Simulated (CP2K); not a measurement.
# GaB2H4F (SMILES [BH2][Ga]([BH2])[F]): PM6

What is the vertical ionisation energy of GaB2H4F at PM6? 

The results are computed with CP2K 2026.2.

4 further runs of the same task are left out: 4 set aside as unsound or not needed.

### 1 The system as given

GaB2H4F: 8 atoms, total charge 0, spin state singlet. As SMILES, `[BH2][Ga]([BH2])[F]`. The shape comes from GFN2-xTB, which is rough for such elements, and wasn't checked as a minimum.

Bond lengths: B1–Ga2 2.134 Å, Ga2–B3 2.134 Å, Ga2–F4 1.818 Å, B1–H5 1.171 Å, B1–H6 1.171 Å, B3–H7 1.171 Å, B3–H8 1.171 Å. Angles: B1–Ga2–B3 159.7°, B1–Ga2–F4 100.2°, B3–Ga2–F4 100.1°, Ga2–B1–H5 121.3°, Ga2–B1–H6 121.0°, Ga2–B3–H7 121.3°, Ga2–B3–H8 121.1°, H5–B1–H6 117.3°, H7–B3–H8 117.3°.

### 2 Energy and gradient at PM6

Contents of job.inp:

```
&GLOBAL
   PROJECT_NAME job
   RUN_TYPE ENERGY_FORCE
   PRINT_LEVEL MEDIUM
&END GLOBAL

&FORCE_EVAL
   METHOD Quickstep
   &DFT
      CHARGE 0
      MULTIPLICITY 1
      ! Quickstep
      &QS
         METHOD PM6
         EPS_DEFAULT 1.0E-10
         &SE
            &COULOMB
               CUTOFF [angstrom] 50
               RC_RANGE [angstrom] 0
            &END COULOMB
            &EXCHANGE
               CUTOFF [angstrom] 50
               RC_RANGE [angstrom] 0
            &END EXCHANGE
         &END SE
      &END QS
      ! isolated system
      &POISSON
         PERIODIC NONE
         POISSON_SOLVER ANALYTIC
      &END POISSON
      &SCF
         SCF_GUESS ATOMIC
         EPS_SCF 1.0E-06
         MAX_SCF 80
         ADDED_MOS 4
         &DIAGONALIZATION
            ALGORITHM STANDARD
         &END DIAGONALIZATION
         &MIXING
            METHOD DIRECT_P_MIXING
            ALPHA 0.4
         &END MIXING
      &END SCF
      ! extra output
      &PRINT
         &MOMENTS
            PERIODIC F
            REFERENCE COM
            MAX_MOMENT 1
         &END MOMENTS
         &MO ON
            ENERGIES T
            OCCUPATION_NUMBERS T
            NDIGITS 6
            &EACH
               QS_SCF 0
            &END EACH
            ADD_LAST NUMERIC
         &END MO
         &HIRSHFELD OFF
         &END HIRSHFELD
      &END PRINT
   &END DFT
   ! atoms, cell and kinds
   &SUBSYS
      ! box in angstrom
      &CELL
         ABC [angstrom] 16.1 17.4 14.5
         PERIODIC NONE
      &END CELL
      &COORD
         B     -0.936370     1.874590     0.332680
         Ga    -0.048310    -0.026970    -0.052510
         B      1.298830    -1.674440     0.103050
         F     -1.138580    -0.629470    -1.376420
         H     -0.638580     2.821970    -0.287950
         H     -1.832470     1.982050     1.078830
         H      2.237600    -1.759250    -0.591710
         H      1.057880    -2.588470     0.794030
      &END COORD
      &TOPOLOGY
         &CENTER_COORDINATES
         &END CENTER_COORDINATES
      &END TOPOLOGY
   &END SUBSYS
   ! extra output
   &PRINT
      &FORCES ON
      &END FORCES
   &END PRINT
&END FORCE_EVAL
```

Launch:

```sh
$ OMP_NUM_THREADS=1 cp2k.psmp -i job.inp > job.out 2>&1
```

The log of the run:

```text
CP2K| version string:                                       CP2K version 2026.2
[...]
 GLOBAL| Method name                                                        CP2K
[...]
 GLOBAL| Run type                                                   ENERGY_FORCE
[...]
                             - Atoms:                                          8
[...]
                             - Spherical basis functions:                     20
[...]
 Number of electrons:                                                         20
[...]
     1 P_Mix/Diag. 0.40E+00    0.0     0.94335082       -21.6275786393 -2.16E+01
[...]
    17 DIIS/Diag.  0.77E-07    0.0     0.00000018       -25.6071514822 -3.75E-12
  *** SCF run converged in    17 steps ***
  Core-core repulsion energy [eV]:                            770.28178859445109
  Core Hamiltonian energy [eV]:                             -1114.06437757986555
  Two-electron integral energy [eV]:                         -706.04687893818107
  Electronic energy [eV]:                                   -1467.08781704895591
  Total energy [eV]:                                         -696.80602845450483
  Atomic reference energy [eV]:                               693.86700453514538
  Heat of formation [kcal/mol]:                               -67.77550704132490
[...]
 SE_DIPOLE| Moment [Debye]         -2.10919941      -1.16581608      -2.54959057
 SE_DIPOLE| Derivative [a.u.]       0.00000000       0.00000000       0.00000000
 ENERGY| Total FORCE_EVAL ( QS ) energy [hartree]            -25.607151482177187
 FORCES| Atomic forces [hartree/bohr]
 FORCES|   Atom     x               y               z               |f|
 FORCES|      1  4.55007885E-02 -1.05043545E-01 -2.40730385E-02   1.16978542E-01
 FORCES|      2  1.64343703E-02  9.11995593E-03  1.83138243E-02   2.62422995E-02
 FORCES|      3 -7.60528851E-02  8.82122541E-02 -1.13326943E-02   1.17020823E-01
 FORCES|      4  8.20908103E-03  4.56689924E-03  1.01257958E-02   1.38122164E-02
 FORCES|      5  8.39197224E-03  3.33548647E-03 -5.07954698E-03   1.03611035E-02
 FORCES|      6 -3.49442851E-03 -4.76524718E-03  8.45072022E-03   1.03118031E-02
 FORCES|      7  6.30568927E-03  6.49725605E-03 -5.04611280E-03   1.03652934E-02
 FORCES|      8 -5.29458771E-03 -1.92305943E-03  8.64105227E-03   1.03149698E-02
 FORCES| Sum     5.55111512E-17 -2.77555756E-16  4.78783679E-16
 FORCES| Total atomic force                                       5.56194658E-16
[...]
```

It took 0.42 s on 1 thread of Arm Neoverse N1, shared host; peak memory 0.14 GiB.

### 3 The doublet cation, same level

Contents of mol.inp:

```
&FORCE_EVAL
    METHOD Quickstep
    &DFT
        CHARGE 1
        MULTIPLICITY 2
        UKS T
        &QS
            METHOD PM6
            EPS_DEFAULT 1.0E-10
            &SE
                &COULOMB
                    CUTOFF [angstrom] 50
                    RC_RANGE [angstrom] 0
                &END COULOMB
                &EXCHANGE
                    CUTOFF [angstrom] 50
                    RC_RANGE [angstrom] 0
                &END EXCHANGE
            &END SE
        &END QS
        &POISSON
            PERIODIC NONE
            POISSON_SOLVER ANALYTIC
        &END POISSON
        &SCF
            SCF_GUESS ATOMIC
            EPS_SCF 1.0E-06
            MAX_SCF 100
            ADDED_MOS 2
            &DIAGONALIZATION
                ALGORITHM STANDARD
            &END DIAGONALIZATION
            &MIXING
                METHOD DIRECT_P_MIXING
                ALPHA 0.4
            &END MIXING
        &END SCF
        &PRINT
            &MOMENTS
                PERIODIC F
                REFERENCE COM
                MAX_MOMENT 1
            &END MOMENTS
            &MO ON
                ENERGIES T
                OCCUPATION_NUMBERS T
                NDIGITS 6
                &EACH
                    QS_SCF 0
                &END EACH
                ADD_LAST NUMERIC
            &END MO
            &HIRSHFELD OFF
            &END HIRSHFELD
        &END PRINT
    &END DFT
    &SUBSYS
        &CELL
            ABC [angstrom] 16.1 17.4 14.5
            PERIODIC NONE
        &END CELL
        &COORD
            B     -0.936370     1.874590     0.332680
            Ga    -0.048310    -0.026970    -0.052510
            B      1.298830    -1.674440     0.103050
            F     -1.138580    -0.629470    -1.376420
            H     -0.638580     2.821970    -0.287950
            H     -1.832470     1.982050     1.078830
            H      2.237600    -1.759250    -0.591710
            H      1.057880    -2.588470     0.794030
        &END COORD
        &TOPOLOGY
            &CENTER_COORDINATES
            &END CENTER_COORDINATES
        &END TOPOLOGY
    &END SUBSYS
    &PRINT
        &FORCES ON
        &END FORCES
    &END PRINT
&END FORCE_EVAL

&GLOBAL
    PROJECT mol
    RUN_TYPE ENERGY_FORCE
    PRINT_LEVEL MEDIUM
&END GLOBAL
```

Launch:

```sh
$ OMP_NUM_THREADS=1 cp2k.psmp -i mol.inp > mol.out 2>&1
```

The log of the run:

```text
CP2K| version string:                                       CP2K version 2026.2
[...]
 GLOBAL| Method name                                                        CP2K
[...]
 GLOBAL| Run type                                                   ENERGY_FORCE
[...]
                             - Atoms:                                          8
[...]
                             - Spherical basis functions:                     20
[...]
 Number of electrons:                                                         10
[...]
     1 P_Mix/Diag. 0.40E+00    0.0     0.52250199       -21.2394379709 -2.12E+01
[...]
    16 DIIS/Diag.  0.27E-06    0.0     0.00000098       -25.2592403948 -1.89E-11
  *** SCF run converged in    16 steps ***
  Core-core repulsion energy [eV]:                            770.28178859445109
  Core Hamiltonian energy [eV]:                             -1087.69443715165880
  Two-electron integral energy [eV]:                         -739.85247549887288
  Electronic energy [eV]:                                   -1457.62067490109530
  Total energy [eV]:                                         -687.33888630664410
  Atomic reference energy [eV]:                               693.86700453514538
  Heat of formation [kcal/mol]:                               150.54199458805982
[...]
 SE_DIPOLE| Moment [Debye]         -3.01025952      -1.66075334      -3.62996716
 SE_DIPOLE| Derivative [a.u.]       0.00000000       0.00000000       0.00000000
 ENERGY| Total FORCE_EVAL ( QS ) energy [hartree]            -25.259240394755686
 FORCES| Atomic forces [hartree/bohr]
 FORCES|   Atom     x               y               z               |f|
 FORCES|      1  2.67631041E-02 -6.05227465E-02 -1.35139265E-02   6.75417856E-02
 FORCES|      2 -2.09353074E-03 -1.03644085E-03 -3.52556265E-03   4.22926383E-03
 FORCES|      3 -4.35475083E-02  5.12373812E-02 -6.06041733E-03   6.75158009E-02
 FORCES|      4  1.92466640E-02  1.06240700E-02  2.34856578E-02   3.21695673E-02
 FORCES|      5  1.82671392E-02 -4.07290566E-03 -1.33605474E-02   2.29952421E-02
 FORCES|      6 -3.70921227E-03 -1.94222914E-02  1.17440382E-02   2.29979585E-02
 FORCES|      7  3.37775657E-03  1.92955577E-02 -1.21095572E-02   2.30297451E-02
 FORCES|      8 -1.83044126E-02  3.89737550E-03  1.33403150E-02   2.29827122E-02
 FORCES| Sum    -1.38777878E-17 -2.77555756E-16 -3.40005801E-16
 FORCES| Total atomic force                                       4.39128382E-16
[...]
```

Wall time 0.44 s (1 thread of Arm Neoverse N1, shared host); peak memory 0.14 GiB.

### 4 What came out

Level: PM6.

| quantity | value |
| --- | --- |
| singlet GaB2H4F: total energy | -25.60715 Eh |
| singlet GaB2H4F: dipole moment | 3.51 D |
| singlet GaB2H4F: HOMO energy | -9.62 eV |
| singlet GaB2H4F: LUMO energy | -0.75 eV |
| singlet GaB2H4F: HOMO–LUMO gap | 8.87 eV |
| singlet GaB2H4F: heat of formation at this unrelaxed shape | -67.8 kcal/mol |
| singlet GaB2H4F: largest force on an atom | 6.017 eV/Å |
| doublet cation: total energy | -25.25924 Eh |
| doublet cation: HOMO energy (highest over α and β) | -15.20 eV |
| doublet cation: LUMO energy (lowest over α and β) | -9.30 eV |
| doublet cation: heat of formation at this unrelaxed shape | 150.5 kcal/mol |
| doublet cation: largest force on an atom | 3.473 eV/Å |
| vertical ionisation energy (to the doublet cation) | 9.467 eV |

In words: The vertical ionisation energy comes to 9.47 eV (218 kcal/mol). 
